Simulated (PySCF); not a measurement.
# GeHF (SMILES [F][GeH]) at 5 levels

We compute a comparison of 5 runs (BCCD(T)/STO-6G, CCSDT(Q)/STO-6G, CCSDTQ/STO-6G, NEVPT2(2,2)/STO-6G, QCISD(T)/STO-6G) of GeHF. 

The results are computed with PySCF 2.14.0.

4 further runs of the same task are left out: 4 set aside as unsound or not needed.

## (1) The structure to begin with

GeHF: 3 atoms, total charge 0, spin state singlet. SMILES: `[F][GeH]`. The shape is that of a PBE0-D4/def2-TZVP optimisation.

Bond lengths: F1–Ge2 1.757 Å, Ge2–H3 1.609 Å. Angles: F1–Ge2–H3 94.2°.

## (2) The energy at BCCD(T)/STO-6G (run 1)

run.py reads:

```python
from pyscf import gto, scf, cc
from pyscf.cc.bccd import bccd_kernel_

mol = gto.M(
    atom=[
    ('F', (0.672100, 1.012600, 0.469700)),
    ('Ge', (-0.657900, 0.195200, -0.335600)),
    ('H', (-0.025200, -1.272700, -0.147400)),
],
    basis='sto-6g',
    verbose=4,
    charge=0,
    max_memory=1860,
)

mf = scf.RHF(mol)
mf.conv_tol = 1e-10
mf.kernel()
if not mf.converged:
    mf = mf.newton().run(mf.mo_coeff, mf.mo_occ)

mycc = cc.CCSD(mf, frozen=10).run()
mycc = bccd_kernel_(mycc, diis=True)
e_t = mycc.ccsd_t()
e_final = mycc.e_tot + e_t
print('Final energy', e_final)
```

The run is started by

```
OMP_NUM_THREADS=1 python run.py
```

What it wrote:

```text
PySCF version 2.14.0

[INPUT] num. atoms = 3
[INPUT] num. electrons = 42
[INPUT] charge = 0
[INPUT] spin (= nelec alpha-beta = 2S) = 0
[INPUT] symmetry False subgroup None
[INPUT] Mole.unit = angstrom
[INPUT] Symbol           X                Y                Z      unit          X                Y                Z       unit  Magmom
[INPUT]  1 F      0.672100000000   1.012600000000   0.469700000000 AA    1.270084928320   1.913536673735   0.887604360708 Bohr   0.0
[INPUT]  2 Ge    -0.657900000000   0.195200000000  -0.335600000000 AA   -1.243250817351   0.368874539515  -0.634192087404 Bohr   0.0
[INPUT]  3 H     -0.025200000000  -1.272700000000  -0.147400000000 AA   -0.047621098339  -2.405054438734  -0.278545630761 Bohr   0.0

[... 46 lines left out ...]
converged SCF energy = -2163.7617923589
[... 12 lines left out ...]
Init t2, MP2 energy = -2163.81609234152  E_corr(MP2) -0.0542999826150047
[... 13 lines left out ...]
CCSD converged
[... 27 lines left out ...]
CCSD converged
[... 25 lines left out ...]
CCSD converged
[... 23 lines left out ...]
CCSD converged
[... 3 lines left out ...]
******** <class 'pyscf.cc.ccsd.CCSD'> ********
CC2 = 0
CCSD nocc = 11, nmo = 14
frozen orbitals 10
max_cycle = 50
direct = 0
conv_tol = 1e-07
conv_tol_normt = 1e-05
diis_space = 6
diis_start_cycle = 0
diis_start_energy_diff = 1e+09
Init E_corr(CCSD) = -0.0776735432350376
cycle = 1  E_corr(CCSD) = -0.0776778801095213  dE = -4.33687448e-06  norm(t1,t2) = 3.82588e-05
cycle = 2  E_corr(CCSD) = -0.0776748008810059  dE = 3.07922852e-06  norm(t1,t2) = 1.44875e-05
cycle = 3  E_corr(CCSD) = -0.0776758321507882  dE = -1.03126978e-06  norm(t1,t2) = 9.62696e-06
cycle = 4  E_corr(CCSD) = -0.0776756508341583  dE = 1.8131663e-07  norm(t1,t2) = 4.13199e-06
cycle = 5  E_corr(CCSD) = -0.0776757521649046  dE = -1.01330746e-07  norm(t1,t2) = 1.22236e-06
cycle = 6  E_corr(CCSD) = -0.0776757771665533  dE = -2.50016488e-08  norm(t1,t2) = 4.62563e-07
CCSD converged
E(CCSD) = -2163.831609344411  E_corr = -0.07767577716655333
BCC iter:    3  E:   -2163.831609344411  dE:    6.426e-07  |t1|:    1.985e-06
CCSD(T) correction = -0.00777107721870304
Final energy -2163.839380421629
```

It took 2.1 s on 1 thread of Arm Neoverse N1, shared host; peak memory 0.1 GiB.

## (3) The energy at CCSDT(Q)/STO-6G (run 2)

input.py reads:

```python
# [F][GeH]
from pyscf import gto, scf, cc

mol = gto.M(
    atom=[
    ('F', (0.672100, 1.012600, 0.469700)),
    ('Ge', (-0.657900, 0.195200, -0.335600)),
    ('H', (-0.025200, -1.272700, -0.147400)),
],
    max_memory=1860,
    verbose=3,
    basis='sto-6g',
)

hf = scf.RHF(mol)
hf.conv_tol = 1e-10
hf.kernel()
if not hf.converged:
    hf = hf.newton().run(hf.mo_coeff, hf.mo_occ)

mycc = cc.CCSDT(hf, frozen=10)
mycc.kernel()
e_bracket, e_q = mycc.ccsdt_q()
etot = mycc.e_tot + e_q
print('Final energy', etot)
```

The run is started by

```
OMP_NUM_THREADS=1 python input.py
```

What it wrote:

```text
converged SCF energy = -2163.7617923589
_make_eris_incore_RCCSDT

WARN: A large `blksize` is being used, which may cause large memory consumption
      for storing contraction intermediates. If memory is sufficient, consider using
      `pyscf.cc.rccsdt_highm.RCCSDT` instead.

RCCSDT converged
E(RCCSDT) = -2163.840195434126   E_corr = -0.07840307522149798
E_corr(same-spin) = -0.0110029193448469
E_corr(oppo-spin) = -0.0674001558766511
_make_eris_incore_RCCSDT
Final energy -2163.840958826217
```

Wall time 7.8 s (1 thread of Arm Neoverse N1, shared host); peak memory 0.1 GiB.

Runs 3 to 4 aren't shown in full; the table further down has their settings and results.

## (4) The energy at QCISD(T)/STO-6G (run 5)

input.py reads:

```python
from pyscf import gto, cc

system = gto.Mole()
system.atom = '''
F    0.672100   1.012600   0.469700
Ge  -0.657900   0.195200  -0.335600
H   -0.025200  -1.272700  -0.147400
'''
system.spin = 0
system.max_memory = 1860
system.basis = 'sto-6g'
system.verbose = 4
system.build()

mf = system.RHF()
mf.conv_tol = 1e-10
mf.kernel()
if not mf.converged:
    mf = mf.newton().run(mf.mo_coeff, mf.mo_occ)

mycc = cc.QCISD(mf, frozen=10)
mycc.kernel()
e_t = mycc.qcisd_t()
etot = mycc.e_tot + e_t
print('E(%s) = %.9f' % ('QCISD(T)', etot))
```

The run is started by

```
OMP_NUM_THREADS=1 python input.py
```

What it wrote:

```text
PySCF version 2.14.0

[INPUT] num. atoms = 3
[INPUT] num. electrons = 42
[INPUT] charge = 0
[INPUT] spin (= nelec alpha-beta = 2S) = 0
[INPUT] symmetry False subgroup None
[INPUT] Mole.unit = angstrom
[INPUT] Symbol           X                Y                Z      unit          X                Y                Z       unit  Magmom
[INPUT]  1 F      0.672100000000   1.012600000000   0.469700000000 AA    1.270084928320   1.913536673735   0.887604360708 Bohr   0.0
[INPUT]  2 Ge    -0.657900000000   0.195200000000  -0.335600000000 AA   -1.243250817351   0.368874539515  -0.634192087404 Bohr   0.0
[INPUT]  3 H     -0.025200000000  -1.272700000000  -0.147400000000 AA   -0.047621098339  -2.405054438734  -0.278545630761 Bohr   0.0

[... 46 lines left out ...]
converged SCF energy = -2163.7617923589
[... 11 lines left out ...]
Init t2, MP2 energy = -2163.81609234152  E_corr(MP2) -0.0542999826150047
[... 14 lines left out ...]
QCISD converged
[... 2 lines left out ...]
E(QCISD(T)) = -2163.841170095
```

It took 1.8 s on 1 thread of Arm Neoverse N1, shared host; peak memory 0.12 GiB.

## (5) Overview of the runs

```
run               level  frozen core orbitals      active selection   energy (Eh)  correlation energy (mEh)  wall time
  1      BCCD(T)/STO-6G                    10                     –  -2163.839380                     -77.6      2.1 s
  2     CCSDT(Q)/STO-6G                    10                     –  -2163.840959                     -79.2      7.8 s
  3       CCSDTQ/STO-6G                    10                     –  -2163.840559                     -78.8       30 s
  4  NEVPT2(2,2)/STO-6G                     –  mp2 natural orbitals  -2163.818940                         –      2.4 s
  5     QCISD(T)/STO-6G                    10                     –  -2163.841170                     -79.4      1.8 s
```

## (6) Results

| quantity | value |
| --- | --- |
| run 5: total energy | -2163.84117 Eh |
| run 5: dipole moment (Hartree–Fock density) | 0.78 D |
| run 5: HOMO energy (Hartree–Fock orbitals) | -6.50 eV |
| run 5: LUMO energy (Hartree–Fock orbitals) | 4.79 eV |
| run 5: HOMO–LUMO gap (Hartree–Fock orbitals) | 11.29 eV |
| run 5: correlation energy (10 core orbitals frozen) | -79.4 mEh |
| run 5: (T) correction | -4.56 mEh |
| run 5: T1 diagnostic | 0.024 |

What this shows: In runs 1, 2, 3, 4, 5 the basis is minimal, so the values are rough. All runs together took 44 s, the longest 30 s.
